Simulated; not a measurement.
**CsGe3Cl: from a guess to a relaxed structure**

The task: take a trial cell of CsGe3Cl to zero force and stress.

Method: DFT PBE, scalar-relativistic, plane waves, PAW.

1 further run of the same task is left out (it didn't finish).

### 1 Starting point

The structure is trigonal, space group R-3m (No. 166). Conventional cell: a = 6.733 Å, b = 6.733 Å, c = 11.997 Å, α = 90.00°, β = 90.00°, γ = 120.00°. Cs (site symmetry -3m) is surrounded by 6 Ge at 2.79 Å. Ge (site symmetry 2/m) is surrounded by 2 Cs at 2.79 Å and 4 Ge at 3.37 Å and 2 Cl at 3.37 Å. Cl (site symmetry -3m) is surrounded by 6 Ge at 3.37 Å.

Coordinates:

```cif
data_structure
_symmetry_space_group_name_H-M 'P 1'
_symmetry_Int_Tables_number 1
_cell_length_a 5.5771
_cell_length_b 5.5771
_cell_length_c 5.5771
_cell_angle_alpha 74.265
_cell_angle_beta 74.265
_cell_angle_gamma 74.265
_cell_volume 157.01
loop_
_atom_site_label
_atom_site_type_symbol
_atom_site_fract_x
_atom_site_fract_y
_atom_site_fract_z
_atom_site_occupancy
Cs1 Cs 0.50000 0.50000 0.50000 1
Ge1 Ge 0.50000 0.50000 0.00000 1
Ge2 Ge 0.00000 0.50000 0.50000 1
Ge3 Ge 0.50000 0.00000 0.50000 1
Cl1 Cl 0.00000 0.00000 0.00000 1
```

A structure generator made this guess: random cell by space group and Wyckoff sites (R-3m, No. 166). The dimensions are guesses.

### 2 Probe: one point on a coarse mesh

The input, input.yaml:

```yaml
crystal:
  lattice:
    - [3.36666375, 1.94374422, 3.99888132]
    - [-3.36666375, 1.94374422, 3.99888132]
    - [0.0, -3.88748844, 3.99888132]
  atoms:
    - { symbol: Cs, position: [0.5, 0.5, 0.5] }
    - { symbol: Ge, position: [0.5, 0.5, 0.0] }
    - { symbol: Ge, position: [0.0, 0.5, 0.5] }
    - { symbol: Ge, position: [0.5, 0.0, 0.5] }
    - { symbol: Cl, position: [0.0, 0.0, 0.0] }
basis:
  ecutwfc: 420
kpoints:
  mp_grid: { grid: [3, 3, 3] }
hamiltonian:
  xc: pbe
scf:
  occupations: { method: gaussian, width: 0.1 }
  lower_state_search: "off"
output:
  forces: true
  stress: true
  eigenvalues: true
```

Started as:

```sh
dft run input.yaml --threads 1 --pin off --max-ram 2048MiB --backend cpu --events-out ev --progress --plain --runs-dir out
```

The program printed, shortened:

```text
[...]
SCF converged after 9 iterations
Free energy (F): -19628.034100 eV
[...]
E sigma→0 (E₀):  -19628.002430 eV
Entropy (-TS):   -0.063342 eV (-12.668 meV/atom)
Fermi energy:    5.545007 eV
[...]
--- Forces (eV/Å), atoms counted from 1 ---
  atom   1  Cs     0.00000000     0.00000000    -0.00000000
  atom   2  Ge     0.00000000     0.00000000    -0.00000000
  atom   3  Ge     0.00000000    -0.00000000    -0.00000000
  atom   4  Ge     0.00000000    -0.00000000     0.00000000
  atom   5  Cl    -0.00000000     0.00000000     0.00000000
[...]
--- Stress (GPa, compression-positive) ---
       -0.215605       0.000000       0.000000
        0.000000      -0.215605       0.000000
        0.000000      -0.000000      16.985160
  P = ⅓ Tr σ = 5.5180 GPa (55.180 kbar)
--- Band table (eV; the first three rows and the last of 6) ---
[...]
```

Run time: 4.2 s. Hardware: 1 thread of Intel Xeon Platinum 8259CL at 2.50GHz (Skylake/Cascade Lake), shared host; peak memory 0.47 GiB.

From the probe: pressure 5.5 GPa, largest force 0.00 eV/Å, gap on this mesh none (metal). A cheap, loose relaxation comes first.

[end of part 1 of 3]
